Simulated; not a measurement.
**Monolayer TePbSe (1T type, a generated structure): simulated STM**

The task: relax monolayer TePbSe (1T type, a generated structure) and compute the vacuum tail of its states by energy, as an STM tip samples it.

Program: an electronic-structure code. Level of theory: DFT PBE+D3(BJ), scalar-relativistic, plane waves, PAW. These are calculated values, not measurements.

## Step 1: Starting point

The structure is trigonal, space group P3m1 (No. 156). The conventional cell has a = 3.742 Å, b = 3.742 Å, c = 20.174 Å, α = 90.00°, β = 90.00°, γ = 120.00°. Around Pb (site symmetry 3m) lie 3 Se at 2.68 Å and 3 Te at 2.68 Å. Se (site symmetry 3m) is surrounded by 3 Pb at 2.68 Å. Around Te (site symmetry 3m) lie 3 Pb at 2.68 Å.

Structure file:

```cif
data_structure
_symmetry_space_group_name_H-M 'P3m1'
_symmetry_Int_Tables_number 156
_cell_length_a 3.7424
_cell_length_b 3.7424
_cell_length_c 20.1741
_cell_angle_alpha 90.000
_cell_angle_beta 90.000
_cell_angle_gamma 120.000
_cell_volume 244.69
loop_
_atom_site_label
_atom_site_type_symbol
_atom_site_symmetry_multiplicity
_atom_site_Wyckoff_symbol
_atom_site_fract_x
_atom_site_fract_y
_atom_site_fract_z
_atom_site_occupancy
Pb1 Pb 1 a 0.00000 0.00000 0.50000 1
Se1 Se 1 b 0.33333 0.66667 0.57867 1
Te1 Te 1 c 0.66667 0.33333 0.42133 1
```

Free-standing sheet.

## Step 2: Relaxing the sheet and its cell in the plane

Input file input.yaml:

```yaml
crystal:
  lattice:
    - [3.74238816, 0.0, 0.0]
    - [-1.87119408, 3.24100322, 0.0]
    - [0.0, 0.0, 20.1741479089]
  atoms:
    - { symbol: Pb, position: [0.0, 0.0, 0.5] }
    - { symbol: Se, position: [0.33333333, 0.66666667, 0.5786686983] }
    - { symbol: Te, position: [0.66666667, 0.33333333, 0.4213313017] }
basis:
  ecutwfc: 420
  fft_grid_basis: typed
kpoints:
  mp_grid: { grid: [12, 12, 1] }
hamiltonian:
  xc: pbe
  dispersion: d3bj
scf:
  occupations: { method: gaussian, width: 0.05 }
output:
  forces: true
  eigenvalues: true
  stress: true
efield:
  axis: 3
  dipole_correction: true
  ramp_width: 0.04
relax:
  adjacent_minimum: "off"
  f_tol: 0.02
  max_steps: 60
  cell: { fix: [c, alpha, beta], stress_tol: 0.05 }
```

Started as:

```
$ dft run input.yaml --threads 1 --pin off --max-ram 2211MiB --backend cpu --events-out ev --progress --plain --runs-dir out
```

Log, cut to the lines that bear on the results:

```text
Warning: RAYON_NUM_THREADS=1 ignored (pool sized by the plan → 1); use --threads N
[...]
Pseudopotentials: kind: paw
Pseudopotential: Pb, paw, valence charge 14, recommended cutoff 420 eV (normal), Pb.paw
Pseudopotential: Se, paw, valence charge 16, recommended cutoff 420 eV (normal), Se.paw
Pseudopotential: Te, paw, valence charge 16, recommended cutoff 420 eV (normal), Te.paw
Functional definition: PBE
[...]
Crystal: 3 atoms, lattice volume = 244.694 Å³
Basis set: ecut = 420 eV, 4819 PW (Γ), exchange–correlation on 54×54×270 points (8 copies of the dense FFT grid, shifted against one another)
Bands: 28, of which v1, the nominal top of the filled ones, is band 23 counted from 1 (22 counted from 0)
Symmetry: 6 space group operations
Space group: P3m1 (ITA 156), of the structure as read, at distance tolerance 6.3e-5 Å
k-points: 19 of 144 (time reversal used)
[...]
SCF iter   1: F=—  HF=-24354.475810 eV  |F-HF|=—  |Δ(HF+E_count)|=         —  Δρ=1.32e-3  dr2=1.13e-2  ethr=1.77e-3  p=-0.051 e·Å  D=-3.79e-2 V/Å  ΔV_dip=0.77 eV  dr2_dipole=1.69e-3  V_vac-E_F(+/−)=5.50/4.74 eV  ⟨swp⟩=11.0  Hψ=3338  notcnv=0
[...]
relax step   1: F+E_penalty+E_count = -24354.47699791 eV  Δ(F+E_penalty+E_count) = +0.000e0 eV  max|allowed force component| = 5.079e0 eV/Å  Δτ_max = 0.0000 Å  P = +7.264 GPa  Ω = 244.694 Å³  fix = [c, alpha, beta]  reactions: c +7.480 GPa  (7 SCF iters, dr2 threshold 1.00e-7 eV, accepted)
[...]
SCF converged after 8 iterations
Free energy (F): -24356.076326 eV
[...]
E sigma→0 (E₀):  -24356.075012 eV
Entropy (-TS):   -0.002629 eV (-0.876 meV/atom)
Fermi energy:    -0.894774 eV
Dipole field:    D = -0.018102 V/Å  (p = -0.027736 e·Å, saw-weighted, corrected)
Work function:   Φ+ = 5.5846 eV   Φ− = 5.2194 eV
Levels:          The Fermi level and band energies are counted from a zero that moves with the ramp; work functions are not
[...]
--- Forces (eV/Å), atoms counted from 1 ---
  atom   1  Pb     0.00000000     0.00000000     0.01363670
  atom   2  Se     0.00000000    -0.00000000     0.00413029
  atom   3  Te     0.00000000     0.00000000    -0.01776715
[...]
--- Stress (GPa, compression-positive) ---
       -0.018662      -0.000000       0.000000
        0.000000      -0.018662      -0.000000
       -0.000000       0.000000       0.021266
  P = ⅓ Tr σ = -0.0054 GPa (-0.054 kbar)
--- Band table (eV; the first three rows and the last of 19) ---
[...]
--- Relaxed structure (6 steps of the walk, 6 accepted, 1 SCFs on fresh bases) ---
  F+E_penalty+E_count = -24356.07632609 eV   max|allowed force component| = 1.777e-2 eV/Å   (the final SCF, on the basis selected at the relaxed cell)
  cell:  # Å, volume = 277.2549 Å³
    - [3.983608896725355, 1.7853920950099476e-17, -3.828855798143635e-126]
    - [-1.9918044483626776, 3.4499065033058582, -5.7452492470949715e-126]
    - [-2.0640270292647154e-125, -4.767889732105822e-125, 20.1741479089]
  atoms:
    - { symbol: Pb, position: [3.671095763214353e-34, 1.4525837943622695e-34, 0.5073557519518475] }
    - { symbol: Se, position: [0.3333333333333332, 0.6666666666666664, 0.5889189875477431] }
    - { symbol: Te, position: [0.6666666666666665, 0.3333333333333332, 0.40372526050040936] }
```

It took 51 s on 1 thread of Intel Xeon 6975P-C (Granite Rapids), shared host; peak memory 0.59 GiB.

Step by step:

```csv
step,energy from step 1 (eV/cell),largest force component (eV/Å)
1,0.0000,5.0795
2,-1.1319,1.8198
3,-1.5170,0.7324
4,-1.5870,0.2786
5,-1.5966,0.1129
6,-1.5982,0.0179
7,-1.5993,0.0178
```

Step 1 is the start. Step 7 repeats the geometry before it on a plane-wave basis chosen anew for that cell, so its energy need not be comparable with the rows above.


|  | before | after | change |
| --- | --- | --- | --- |
| a (Å) | 3.742 | 3.984 | +6.4 % |
| b (Å) | 3.742 | 3.984 | +6.4 % |
| γ (°) | 120.00 | 120.00 | +0.0 % |
| thickness between outer atoms (Å) | 3.174 | 3.736 | +17.7 % |

A dipole layer in the vacuum cancels the field that periodic copies would set up if the slab's two faces differ.

From the log: work function 5.58 eV (top face), 5.22 eV (bottom face); dipole along +c -0.028 e·Å per cell.

## Step 3: The cell for the images

Clean surface before relaxation. Layers, bottom to top:

```
plane  atoms per cell  height over the lowest (Å)
    1              Te                        0.00
    2              Pb                        2.09
    3              Se                        3.74
```

## Step 4: Relaxing the atoms

Input file input.yaml:

```yaml
crystal:
  lattice:
    - [3.9836088967, 0.0, 0.0]
    - [-1.9918044484, 3.4499065033, 0.0]
    - [0.0, 0.0, 20.7361256413]
  atoms:
    - { symbol: Pb, position: [0.0, 0.0, 0.5107346013] }
    - { symbol: Se, position: [0.3333333333, 0.6666666667, 0.5900873602] }
    - { symbol: Te, position: [0.6666666667, 0.3333333333, 0.4099126398] }
basis:
  ecutwfc: 420
  fft_grid_basis: typed
kpoints:
  mp_grid: { grid: [9, 9, 1] }
hamiltonian:
  xc: pbe
  dispersion: d3bj
scf:
  occupations: { method: gaussian, width: 0.05 }
output:
  forces: true
  eigenvalues: true
efield:
  axis: 3
  dipole_correction: true
  ramp_width: 0.04
relax:
  adjacent_minimum: "off"
  f_tol: 0.04
  max_steps: 40
```

Started as:

```
$ dft run input.yaml --threads 1 --pin off --max-ram 2211MiB --backend cpu --events-out ev --progress --plain --runs-dir out
```

Log, cut to the lines that bear on the results:

```text
Warning: RAYON_NUM_THREADS=1 ignored (pool sized by the plan → 1); use --threads N
[...]
[... 5 set-up lines as earlier in the session ...]
[...]
Crystal: 3 atoms, lattice volume = 284.978 Å³
Basis set: ecut = 420 eV, 5625 PW (Γ), exchange–correlation on 54×54×288 points (8 copies of the dense FFT grid, shifted against one another)
Bands: 28, of which v1, the nominal top of the filled ones, is band 23 counted from 1 (22 counted from 0)
[... 1 set-up line as earlier in the session ...]
Space group: P3m1 (ITA 156), of the structure as read, at distance tolerance 6.6e-5 Å
k-points: 12 of 81 (time reversal used)
[...]
E sigma→0 (E₀):  -24356.076152 eV
Entropy (-TS):   -0.003035 eV (-1.012 meV/atom)
Fermi energy:    -1.026719 eV
Dipole field:    D = -0.016779 V/Å  (p = -0.026424 e·Å, saw-weighted, corrected)
Work function:   Φ+ = 5.5916 eV   Φ− = 5.2436 eV
Levels:          The Fermi level and band energies are counted from a zero that moves with the ramp; work functions are not
[...]
--- Forces (eV/Å), atoms counted from 1 ---
  atom   1  Pb     0.00000000    -0.00000000     0.01182922
  atom   2  Se    -0.00000000     0.00000000    -0.00223228
  atom   3  Te     0.00000000    -0.00000000    -0.00960708
[...]
--- Band table (eV; the first three rows and the last of 12) ---
[...]
--- Relaxed structure (4 steps of the walk, 3 accepted, 0 SCFs on fresh bases) ---
  F+E_penalty+E_count = -24356.07766990 eV   max|allowed force component| = 1.183e-2 eV/Å
  atoms:
    - { symbol: Pb, position: [1.8083525514903855e-19, 9.041762757368881e-20, 0.5115475700237399] }
    - { symbol: Se, position: [0.33333333333333326, 0.6666666666666665, 0.5908166078508647] }
    - { symbol: Te, position: [0.6666666666666666, 0.33333333333333326, 0.40837042342539553] }
```

Wall time 18 s (1 thread of Intel Xeon 6975P-C (Granite Rapids), shared host); peak memory 0.56 GiB.

The steps of the relaxation:

```csv
step,E - E(step 1) (eV/cell),largest force component (eV/Å)
1,0.0000,0.0685
2,-0.0012,0.0734
3,-0.0011,0.0674
4,-0.0022,0.0118
```

Step 1 is the start. Step 3 was tried and not accepted.

Read from this run: work function 5.59 eV (top face), 5.24 eV (bottom face); dipole along +c -0.026 e·Å per cell.

(Continued in part 2 of 2.)
